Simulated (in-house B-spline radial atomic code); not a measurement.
**Os⁶⁺: density, ELF and screening along the radius**

How do the shells of Os⁶⁺ show in real space, and how much do the settings move them?

Method: several methods, spin-polarised, as named in each step; spherical all-electron atom at the radial basis limit. Code: in-house B-spline radial atomic code version 1.

## 1. What is computed

* element: osmium (Z = 76)
* charge: +6
* electrons: 70
* configuration: [Xe] 4f14 5d2
* nucleus: point (non-relativistic runs) or finite (X2C runs)

Outer shells as boxes (Hund's rule):

[Xe] 4f14 5d2
```
[Xe] core
4f [↑↓][↑↓][↑↓][↑↓][↑↓][↑↓][↑↓]
5d [↑ ][↑ ][  ][  ][  ]
```

Where spins are not typed, each open shell is filled with up spins first.

## 2. Hartree-Fock, X2C, [Xe] 4f14 5d2

Settings of the run:

```ini
Z = 76
electrons = 70.0
configuration = [Xe] 4f14 5d2
hamiltonian = x2c
method = hf
spin_polarised = True
nucleus = fermi
rms_radius = 5.4126
mass_number = 192
atomic_mass = 191.961478765
speed_of_light = 137.035999084
```

Launch:

```bash
$ python run_scf.py task.json out
```

The settings of every run stand in task.json; they run in order.

From the run's result record (rounded, not every field):

```text
{
  "status": "converged",
  "scf [iteration, energy, orbital gradient]": [
    [1, -17238.4115784, 0.592],
    [2, -17241.1542253, 0.247],
    [3, -17242.2833036, 0.0342],
    [4, -17242.2958317, 0.0121],
    [5, -17242.2978308, 0.0019],
    [6, -17242.2978787, 0.000431],
    [7, -17242.2978806, 0.000278],
    [8, -17242.2978817, 1.89e-05],
    [9, -17242.2978817, 3.77e-06],
    [10, -17242.2978817, 3.33e-07]
  ],
  "energy [hartree]": {"total": -17242.2978817, "kinetic": 19582.3877944, "nuclear": -43029.582785, "coulomb": 6541.55218553, "exact_exchange": -336.655076644},
  "orbitals [hartree, bohr; first row names the columns]": [
    ["name", "occ", "eps", "<r>", "<r^2>", "<1/r>", "r_max"],
    ["1s up", 1.0, -2732.3312, 0.016911, 0.00040199, 99.712, 0.010069],
    ["1s down", 1.0, -2732.3319, 0.016911, 0.00040199, 99.712, 0.010069],
    ["2s up", 1.0, -483.6416, 0.074017, 0.0065473, 23.355, 0.063169],
    ["2s down", 1.0, -483.62975, 0.074017, 0.0065472, 23.355, 0.063169],
    ["2p up", 3.0, -422.89691, 0.066703, 0.0054554, 19.328, 0.051586],
    ["2p down", 3.0, -422.88457, 0.066702, 0.0054553, 19.329, 0.051585],
    ["3s up", 1.0, -117.20555, 0.19293, 0.042716, 8.4093, 0.17861],
    ["3s down", 1.0, -117.2028, 0.19292, 0.042712, 8.4095, 0.17861],
    ["3p up", 3.0, -98.98202, 0.19344, 0.043517, 7.3425, 0.17689],
    ["3p down", 3.0, -98.978551, 0.19343, 0.043512, 7.3427, 0.17689],
    ["3d up", 5.0, -77.8295, 0.1762, 0.036392, 6.8095, 0.1444],
    ["3d down", 5.0, -77.819241, 0.17621, 0.036398, 6.8089, 0.14441],
    ["4s up", 1.0, -28.331004, 0.43191, 0.21061, 3.4695, 0.40537],
    ["4s down", 1.0, -28.317176, 0.43197, 0.21066, 3.4685, 0.40541],
    ["4p up", 3.0, -22.222706, 0.45785, 0.23843, 3.0653, 0.42455],
    ["4p down", 3.0, -22.208296, 0.45791, 0.23846, 3.0643, 0.42463],
    ["4d up", 5.0, -14.345183, 0.48889, 0.27661, 2.7097, 0.43553],
    ["4d down", 5.0, -14.322938, 0.48892, 0.27651, 2.7086, 0.43575],
    ["5s up", 1.0, -6.8886206, 1.0046, 1.1278, 1.3499, 0.91883],
    ["5s down", 1.0, -6.7744835, 0.99818, 1.1136, 1.3617, 0.91484],
    ["5p up", 3.0, -5.1556534, 1.1311, 1.4344, 1.1599, 1.0218],
    ["5p down", 3.0, -4.9933378, 1.125, 1.4197, 1.169, 1.0167],
    ["4f up", 7.0, -5.5751326, 0.54796, 0.36594, 2.255, 0.40776],
    ["4f down", 7.0, -5.5599469, 0.54509, 0.3611, 2.2621, 0.40755],
    ["5d up", 2.0, -3.1253332, 1.4279, 2.3056, 0.89616, 1.2519]
  ],
  "sum_r [bohr^k]": {"-1": 586.6007, "1": 31.66884, "2": 25.87891},
  "specific_mass_shift [hartree m_e]": -6597.044,
  "radius_at_0.001 [bohr]": 2.794,
  "radius_enclosing_fraction [bohr]": {"0.5": 0.3534, "0.9": 1.021, "0.99": 1.83},
  "slater [hartree]": {
    "F0(5p up,5p up)": 0.79482,
    "F2(5p up,5p up)": 0.43378,
    "F0(5p up,5p down)": 0.79695,
    "F2(5p up,5p down)": 0.43462,
    "F0(5p up,5d up)": 0.69555,
    "F2(5p up,5d up)": 0.3591,
    "G1(5p up,5d up)": 0.43579,
    "G3(5p up,5d up)": 0.27355,
    "F0(5p down,5p down)": 0.79911,
    "F2(5p down,5p down)": 0.43549,
    "F0(5p down,5d up)": 0.69683,
    "F2(5p down,5d up)": 0.35871,
    "F0(5d up,5d up)": 0.63034,
    "F2(5d up,5d up)": 0.33906,
    "F4(5d up,5d up)": 0.22902
  }
}
```

It took 0.22 s on 1 thread, shared host.

radius_at_0.001 is where the density falls to 0.001 electrons per bohr³.

Fields along the radius, from the same record (one point in 2):

```csv
r (bohr),4πr²n (1/bohr),ELF,screened charge r·V (e),reduced gradient s,4πr²(n↑−n↓)
0.00326,55.79,0.9987,74.16,0.6817,-0.0007378
0.00495,79.90,0.9965,73.27,0.6493,-0.001027
0.00753,101.3,0.9864,72.00,0.6673,-0.001261
0.0114,108.0,0.9194,70.26,0.7266,-0.001383
0.0174,97.13,0.5625,67.83,0.7372,-0.001603
0.0265,94.34,0.3224,64.52,0.4513,-0.001045
0.0403,125.5,0.6260,60.07,0.2833,0.01197
0.0612,137.9,0.7090,54.41,0.4361,0.07388
0.0931,108.4,0.3457,47.56,0.3876,0.1794
0.142,128.2,0.6526,39.41,0.2392,0.1196
0.215,92.88,0.5173,30.95,0.5165,-0.03275
0.328,73.20,0.4492,22.27,0.1526,0.2927
0.498,68.92,0.6860,14.55,0.4137,0.09337
0.758,26.32,0.3356,9.691,0.5671,0.3123
1.15,12.94,0.6283,7.038,0.6351,1.812
1.75,2.828,0.3504,6.121,1.592,1.120
2.66,0.1533,0.01644,6.004,5.505,0.1185
4.05,0.001174,0.00006,6.000,37.84,0.001140
```

## 3. RPBE, X2C, [Xe] 4f14 5d2

Settings: those of step 2 with these lines changed.

```diff
@@ -4,3 +4,3 @@
 hamiltonian = x2c
-method = hf
+method = rpbe,pbe
 spin_polarised = True
```

Main fields:

```text
{
  "status": "converged",
  "scf [iteration, energy, orbital gradient]": [
    [1, -17244.3170886, 0.567],
    [2, -17245.8353275, 0.312],
    [3, -17248.0395869, 0.0772],
    [4, -17248.102856, 0.0189],
    [5, -17248.1045918, 0.0122],
    [6, -17248.1081218, 0.00299],
    [7, -17248.1082169, 0.000284],
    [8, -17248.1082182, 1.88e-05],
    [9, -17248.1082182, 1e-06],
    [10, -17248.1082182, 4.41e-08]
  ],
  "energy [hartree]": {"total": -17248.1082182, "kinetic": 19590.6012632, "nuclear": -43034.4449365, "coulomb": 6538.50016439, "xc": -342.764709276},
  "orbitals [hartree, bohr; first row names the columns]": [
    ["name", "occ", "eps", "<r>"],
    ["1s up", 1.0, -2708.1976, 0.016915],
    ["1s down", 1.0, -2708.1978, 0.016915],
    ["2s up", 1.0, -474.07387, 0.074077],
    ["2s down", 1.0, -474.06757, 0.074077],
    ["2p up", 3.0, -414.75482, 0.066685],
    ["2p down", 3.0, -414.74985, 0.066685],
    ["3s up", 1.0, -112.60971, 0.19337],
    ["3s down", 1.0, -112.6078, 0.19336],
    ["3p up", 3.0, -95.091672, 0.19373],
    ["3p down", 3.0, -95.089464, 0.19373],
    ["3d up", 5.0, -74.795702, 0.17615],
    ["3d down", 5.0, -74.791403, 0.17615],
    ["4s up", 1.0, -26.086554, 0.43183],
    ["4s down", 1.0, -26.081031, 0.43186],
    ["4p up", 3.0, -20.306763, 0.45847],
    ["4p down", 3.0, -20.301708, 0.45847],
    ["4d up", 5.0, -12.943879, 0.48906],
    ["4d down", 5.0, -12.937899, 0.48892],
    ["5s up", 1.0, -6.2453134, 0.99243],
    ["5s down", 1.0, -6.192609, 0.98814],
    ["5p up", 3.0, -4.7192256, 1.1246],
    ["5p down", 3.0, -4.6524411, 1.1203],
    ["4f up", 7.0, -4.844606, 0.55337],
    ["4f down", 7.0, -4.8336916, 0.55135],
    ["5d up", 2.0, -2.8655496, 1.4261]
  ],
  "sum_r [bohr^k]": {"-1": 586.6988, "1": 31.69774, "2": 25.91153}
}
```

Run time: 0.15 s. Hardware: 1 thread, shared host.

The record's radial tables, every 4th point:

```csv
r (bohr),4πr²n (1/bohr),ELF,screened charge r·V (e),reduced gradient s,4πr²(n↑−n↓)
0.00325,55.69,0.9987,74.16,0.6832,-0.0005179
0.00753,101.2,0.9863,72.00,0.6679,-0.0009117
0.0174,97.13,0.5624,67.83,0.7366,-0.001260
0.0402,125.2,0.6236,60.10,0.2834,0.01292
0.0931,108.5,0.3472,47.57,0.3872,0.1778
0.215,92.92,0.5164,30.97,0.5146,-0.01801
0.498,68.35,0.6832,14.59,0.4154,0.1105
1.15,13.09,0.6235,7.032,0.6394,1.808
2.66,0.1562,0.01628,6.004,5.349,0.1204
```

## 4. BP86, X2C, [Xe] 4f14 5d2

Settings: those of step 3 with these lines changed.

```diff
@@ -4,3 +4,3 @@
 hamiltonian = x2c
-method = rpbe,pbe
+method = b88,p86
 spin_polarised = True
```

Main fields:

```text
{
  "status": "converged",
  "scf [iteration, energy, orbital gradient]": [
    [1, -17245.7569234, 0.552],
    [2, -17247.2600841, 0.314],
    [3, -17249.4816927, 0.0774],
    [4, -17249.5472132, 0.0192],
    [5, -17249.5491682, 0.0124],
    [6, -17249.5528342, 0.00295],
    [7, -17249.5529281, 0.000273],
    [8, -17249.5529291, 2.31e-05],
    [9, -17249.5529291, 1.03e-06],
    [10, -17249.5529291, 1.66e-08]
  ],
  "energy [hartree]": {"total": -17249.5529291, "kinetic": 19591.6306297, "nuclear": -43035.8718085, "coulomb": 6538.91152978, "xc": -344.223280139},
  "orbitals [hartree, bohr; first row names the columns]": [
    ["name", "occ", "eps", "<r>"],
    ["1s up", 1.0, -2708.4516, 0.016915],
    ["1s down", 1.0, -2708.4518, 0.016915],
    ["2s up", 1.0, -474.10297, 0.074077],
    ["2s down", 1.0, -474.09676, 0.074076],
    ["2p up", 3.0, -414.8314, 0.066677],
    ["2p down", 3.0, -414.82644, 0.066677],
    ["3s up", 1.0, -112.62083, 0.19337],
    ["3s down", 1.0, -112.61882, 0.19337],
    ["3p up", 3.0, -95.114819, 0.19372],
    ["3p down", 3.0, -95.112535, 0.19372],
    ["3d up", 5.0, -74.810006, 0.17615],
    ["3d down", 5.0, -74.805759, 0.17615],
    ["4s up", 1.0, -26.088881, 0.43184],
    ["4s down", 1.0, -26.083095, 0.43185],
    ["4p up", 3.0, -20.312126, 0.45847],
    ["4p down", 3.0, -20.306655, 0.45845],
    ["4d up", 5.0, -12.949073, 0.48909],
    ["4d down", 5.0, -12.942584, 0.48894],
    ["5s up", 1.0, -6.251063, 0.99207],
    ["5s down", 1.0, -6.2017722, 0.98826],
    ["5p up", 3.0, -4.7239587, 1.1247],
    ["5p down", 3.0, -4.6621075, 1.1201],
    ["4f up", 7.0, -4.8517071, 0.55328],
    ["4f down", 7.0, -4.8406026, 0.55141],
    ["5d up", 2.0, -2.8700871, 1.4234]
  ],
  "sum_r [bohr^k]": {"-1": 586.7137, "1": 31.69191, "2": 25.8865}
}
```

It took 0.15 s on 1 thread, shared host.

Fields along the radius, from the same record (one point in 4):

| r (bohr) | 4πr²n (1/bohr) | ELF | screened charge r·V (e) | reduced gradient s | 4πr²(n↑−n↓) |
| --- | --- | --- | --- | --- | --- |
| 0.00325 | 55.69 | 0.9987 | 74.16 | 0.6831 | -0.0004560 |
| 0.00752 | 101.2 | 0.9863 | 72.00 | 0.6677 | -0.0008107 |
| 0.0174 | 97.15 | 0.5624 | 67.83 | 0.7363 | -0.001146 |
| 0.0402 | 125.2 | 0.6236 | 60.10 | 0.2835 | 0.01336 |
| 0.0930 | 108.6 | 0.3475 | 47.59 | 0.3880 | 0.1777 |
| 0.215 | 92.92 | 0.5163 | 30.97 | 0.5144 | -0.01688 |
| 0.497 | 68.54 | 0.6840 | 14.62 | 0.4137 | 0.1159 |
| 1.15 | 13.07 | 0.6227 | 7.031 | 0.6398 | 1.800 |
| 2.66 | 0.1493 | 0.01572 | 6.004 | 5.574 | 0.1148 |

## 5. PBE, X2C, [Kr] 4d10 4f14 5s2 5p5 5d2 6d1

Settings: those of step 4 with these lines changed.

```diff
@@ -2,5 +2,5 @@
 electrons = 70.0
-configuration = [Xe] 4f14 5d2
+configuration = [Kr] 4d10 4f14 5s2 5p5 5d2 6d1
 hamiltonian = x2c
-method = b88,p86
+method = pbe,pbe
 spin_polarised = True
```

Main fields:

```text
{
  "status": "converged",
  "scf [iteration, energy, orbital gradient]": [
    [1, -17239.9546605, 0.565],
    [2, -17241.833536, 0.342],
    [3, -17244.034579, 0.0762],
    [4, -17244.088482, 0.0193],
    [5, -17244.0913467, 0.00935],
    [6, -17244.0933105, 0.00429],
    [7, -17244.0934922, 0.000263],
    [8, -17244.0934932, 1.44e-05],
    [9, -17244.0934932, 1.15e-06],
    [10, -17244.0934932, 4.24e-08]
  ],
  "energy [hartree]": {"total": -17244.0934932, "kinetic": 19585.4380983, "nuclear": -42998.4901946, "coulomb": 6510.53660126, "xc": -341.577998138},
  "orbitals [hartree, bohr; first row names the columns]": [
    ["name", "occ", "eps", "<r>"],
    ["1s up", 1.0, -2708.5423, 0.016916],
    ["1s down", 1.0, -2708.5377, 0.016916],
    ["2s up", 1.0, -474.47635, 0.07408],
    ["2s down", 1.0, -474.46615, 0.07408],
    ["2p up", 3.0, -415.20193, 0.066682],
    ["2p down", 3.0, -415.19169, 0.066682],
    ["3s up", 1.0, -113.01542, 0.19338],
    ["3s down", 1.0, -113.01016, 0.19338],
    ["3p up", 3.0, -95.509158, 0.19373],
    ["3p down", 3.0, -95.503039, 0.19373],
    ["3d up", 5.0, -75.212745, 0.17615],
    ["3d down", 5.0, -75.204153, 0.17615],
    ["4s up", 1.0, -26.494272, 0.43185],
    ["4s down", 1.0, -26.481728, 0.43185],
    ["4p up", 3.0, -20.717492, 0.45847],
    ["4p down", 3.0, -20.705015, 0.45838],
    ["4d up", 5.0, -13.355328, 0.489],
    ["4d down", 5.0, -13.340077, 0.48857],
    ["4f up", 7.0, -5.2531155, 0.55138],
    ["4f down", 7.0, -5.2274181, 0.54786],
    ["5s up", 1.0, -6.6204295, 0.98438],
    ["5s down", 1.0, -6.5163721, 0.97993],
    ["5p up", 3.0, -5.0678247, 1.109],
    ["5p down", 2.0, -4.9488302, 1.1058],
    ["5d up", 2.0, -3.1538693, 1.381],
    ["6d up", 1.0, -1.5021309, 2.9505]
  ],
  "sum_r [bohr^k]": {"-1": 586.2202, "1": 33.30491, "2": 33.59661}
}
```

Wall time 0.15 s (1 thread, shared host).

The record's radial tables, every 4th point:

```csv
r (bohr),4πr²n (1/bohr),ELF,screened charge r·V (e),reduced gradient s,4πr²(n↑−n↓)
0.00392,66.23,0.9980,73.81,0.6620,-0.0002263
0.00964,107.6,0.9621,71.04,0.7000,0.006577
0.0237,91.96,0.3259,65.51,0.5522,0.05952
0.0583,139.8,0.7281,55.16,0.4143,0.1126
0.144,128.6,0.6621,39.19,0.2469,0.3093
0.353,77.47,0.5616,20.94,0.1634,0.7756
0.869,20.23,0.3778,8.967,0.5295,2.217
2.14,0.8923,0.02323,6.285,1.759,0.6751
5.26,0.02481,0.005192,6.001,9.061,0.02481
```

## 6. PBE, non-rel., [Kr] 4d9 4f14 5s2 5p6 5d2 6s1

Settings of the run:

```ini
Z = 76
electrons = 70.0
configuration = [Kr] 4d9 4f14 5s2 5p6 5d2 6s1
hamiltonian = nr
method = pbe,pbe
spin_polarised = True
```

Main fields:

```text
{
  "status": "converged",
  "scf [iteration, energy, orbital gradient]": [
    [1, -16263.7438156, 0.965],
    [2, -16265.7639347, 0.74],
    [3, -16274.8864267, 0.0612],
    [4, -16274.9363155, 0.0216],
    [5, -16274.9428492, 0.00653],
    [6, -16274.943427, 0.00223],
    [7, -16274.9435112, 0.00021],
    [8, -16274.9435116, 8.58e-06],
    [9, -16274.9435116, 4.06e-07]
  ],
  "energy [hartree]": {"total": -16274.9435115, "kinetic": 16271.0306235, "nuclear": -38505.2878973, "coulomb": 6275.79917554, "xc": -316.485413333},
  "orbitals [hartree, bohr; first row names the columns]": [
    ["name", "occ", "eps", "<r>"],
    ["1s up", 1.0, -2480.9672, 0.019928],
    ["1s down", 1.0, -2480.9654, 0.019928],
    ["2s up", 1.0, -413.68824, 0.084078],
    ["2s down", 1.0, -413.64891, 0.084077],
    ["2p up", 3.0, -397.19491, 0.071091],
    ["2p down", 3.0, -397.16481, 0.071088],
    ["3s up", 1.0, -98.342446, 0.21297],
    ["3s down", 1.0, -98.325609, 0.21294],
    ["3p up", 3.0, -90.648059, 0.20314],
    ["3p down", 3.0, -90.630288, 0.20312],
    ["3d up", 5.0, -76.317449, 0.17779],
    ["3d down", 5.0, -76.289003, 0.17779],
    ["4s up", 1.0, -23.085758, 0.47102],
    ["4s down", 1.0, -23.026003, 0.47114],
    ["4p up", 3.0, -19.820794, 0.47642],
    ["4p down", 3.0, -19.760835, 0.47655],
    ["4d up", 5.0, -13.848846, 0.48776],
    ["4d down", 4.0, -13.787901, 0.48791],
    ["4f up", 7.0, -5.9334329, 0.52554],
    ["4f down", 7.0, -5.8774813, 0.52506],
    ["5s up", 1.0, -5.9390965, 1.0584],
    ["5s down", 1.0, -5.8594343, 1.0554],
    ["5p up", 3.0, -4.8865573, 1.1345],
    ["5p down", 3.0, -4.8018975, 1.1309],
    ["5d up", 2.0, -3.1766289, 1.3579],
    ["6s up", 1.0, -2.3341008, 2.1937]
  ],
  "sum_r [bohr^k]": {"-1": 506.6485, "1": 33.42231, "2": 30.62815}
}
```

Run time: 0.09 s. Hardware: 1 thread, shared host.

Fields along the radius, from the same record (one point in 4):

| r (bohr) | 4πr²n (1/bohr) | ELF | screened charge r·V (e) | reduced gradient s | 4πr²(n↑−n↓) |
| --- | --- | --- | --- | --- | --- |
| 0.00363 | 30.02 | 0.9984 | 74.19 | 0.4326 | 0.003626 |
| 0.00871 | 80.64 | 0.9870 | 71.82 | 0.5447 | 0.008332 |
| 0.0209 | 92.30 | 0.5504 | 67.00 | 0.6780 | 0.004015 |
| 0.0501 | 128.2 | 0.6755 | 57.89 | 0.2947 | 0.2108 |
| 0.120 | 112.7 | 0.4175 | 43.37 | 0.2485 | 1.108 |
| 0.289 | 69.17 | 0.2864 | 25.40 | 0.3016 | 1.196 |
| 0.692 | 31.28 | 0.3543 | 11.10 | 0.6242 | 1.223 |
| 1.66 | 4.083 | 0.3359 | 6.384 | 1.207 | 1.594 |
| 3.98 | 0.02790 | 0.5520 | 6.001 | 9.842 | 0.02786 |

## 7. Results

| run | total energy (hartree) | highest level (eV) | radius holding 50 / 90 / 99 % (bohr) | radius at n = 0.001 (bohr) | ELF minima on the full grid (bohr) |
| --- | --- | --- | --- | --- | --- |
| Hartree-Fock, X2C, [Xe] 4f14 5d2 | -17242.2979 | -85.045 | 0.353 / 1.02 / 1.83 | 2.79 | 0.026, 0.093, 0.27, 0.76 |
| RPBE, X2C, [Xe] 4f14 5d2 | -17248.1082 | -77.976 | 0.353 / 1.02 / 1.83 | 2.80 | 0.026, 0.093, 0.27, 0.76 |
| BP86, X2C, [Xe] 4f14 5d2 | -17249.5529 | -78.099 | 0.353 / 1.02 / 1.82 | 2.79 | 0.026, 0.093, 0.27, 0.76 |
| PBE, X2C, [Kr] 4d10 4f14 5s2 5p5 5d2 6d1 | -17244.0935 | -40.875 | 0.353 / 1.03 / 2.64 | 4.01 | 0.024, 0.091, 0.28, 0.87, 2.1 |
| PBE, non-rel., [Kr] 4d9 4f14 5s2 5p6 5d2 6s1 | -16274.9435 | -63.514 | 0.358 / 1.08 / 2.17 | 3.33 | 0.032, 0.097, 0.29, 0.86, 2.1 |

In the first run ELF has 4 minima on the grid, which mark the borders between shells. On the record's full grid the screened charge (r times the electrostatic potential) falls from 75.8 near the nucleus to 6.00 at 5.0 bohr; far out it tends to the net charge, 6. The radius that holds 99 % of the electrons runs from 1.82 bohr (BP86, X2C, [Xe] 4f14 5d2) to 2.64 bohr (PBE, X2C, [Kr] 4d10 4f14 5s2 5p5 5d2 6d1). The grid is coarse (about 23 % a step), so the places of minima are rough. For X2C runs ELF uses the non-relativistic kinetic energy density, and the fields carry no picture-change correction.
